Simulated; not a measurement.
# SnO: the cost of one run

Method: DFT PBE+D3(BJ), scalar-relativistic, plane waves, PAW.

3 further runs of the same task are left out: 3 set aside as unsound or not needed.

## (1) Starting point

The structure is orthorhombic, space group Pmn2_1 (No. 31). Conventional cell: a = 3.377 Å, b = 30.000 Å, c = 3.936 Å, α = 90.00°, β = 90.00°, γ = 90.00°. Sn (site symmetry m) is surrounded by 3 O at 2.14 to 2.17 Å. O (site symmetry m) is surrounded by 3 Sn at 2.14 to 2.17 Å.

Coordinates:

```
CELL_PARAMETERS angstrom
3.93597 0.00000 0.00000
0.00000 3.37684 0.00000
0.00000 0.00000 30.00000
ATOMIC_POSITIONS crystal
Sn 0.12879 0.25000 0.54440
Sn 0.62879 0.75000 0.45560
O 0.43121 0.75000 0.52220
O 0.93121 0.25000 0.47780
```

This sheet was relaxed beforehand with the same method; its gap on the mesh is 2.65 eV.

## (4) Setting up the map

Atoms count from 1 in the order of the input.

The upper layer of a bilayer is slid over the lower one; relaxed at each slide: the heights of all atoms; the origin of the map has Sn6 above Sn1.

First coordinate, slide of the upper layer along the first cell vector, from Sn6 above Sn1: 4 values from 0.00 to 0.75, periodic. Second coordinate, slide of the upper layer along the second cell vector, from Sn6 above Sn1: 4 values from 0.00 to 0.75, periodic.

Relaxed at each point: the heights of all atoms. Points are written as (first, second).

The two vectors of the plane (Å): (3.936, 0.000, 0.000); (0.000, 3.377, 0.000).

(The set-up runs are not shown.)

## (5) The run at (0/4, 0/4) of the map's two axes

input.yaml reads:

```yaml
crystal:
  lattice:
    - [3.935969795, 0.0, 0.0]
    - [0.0, 3.3768435155, 0.0]
    - [0.0, 0.0, 22.828044232]
  atoms:
    - { symbol: Sn, position: [0.1287884791, 0.25, 0.3138254878] }
    - { symbol: Sn, position: [0.6287884791, 0.75, 0.1971259541] }
    - { symbol: O, position: [0.4312115209, 0.75, 0.2846501979] }
    - { symbol: O, position: [-0.0687884791, 0.25, 0.226301244] }
    - { symbol: Sn, position: [-0.3712115209, -0.25, 0.6101286685] }
    - { symbol: Sn, position: [0.1287884791, 0.25, 0.4934291349] }
    - { symbol: O, position: [-0.0687884791, 0.25, 0.5809533786] }
    - { symbol: O, position: [-0.5687884791, -0.25, 0.5226044247] }
basis:
  ecutwfc: 420
kpoints:
  mp_grid: { grid: [7, 8, 1] }
hamiltonian:
  xc: pbe
  pseudopotentials: { kind: paw, paw: { folder: soft_1 } }
  dispersion: d3bj
scf:
  occupations: { method: gaussian, width: 0.05 }
output:
  forces: true
  eigenvalues: true
relax:
  adjacent_minimum: "off"
  f_tol: 0.003
  max_steps: 20
  constraints: [{ site: 1 }, { sites: [0, 2, 3, 4, 5, 6, 7], fix: xy }]
efield:
  axis: 3
  dipole_correction: true
  ramp_width: 0.04
```

On the command line:

```console
$ dft run input.yaml --threads 1 --pin off --max-ram 3072MiB --backend cpu --events-out ev --progress --plain --runs-dir out
```

Q: Estimate wall time and peak memory on 1 thread of Arm Neoverse V2, shared host.

About 3.1 min, with a peak of 0.54 GiB.
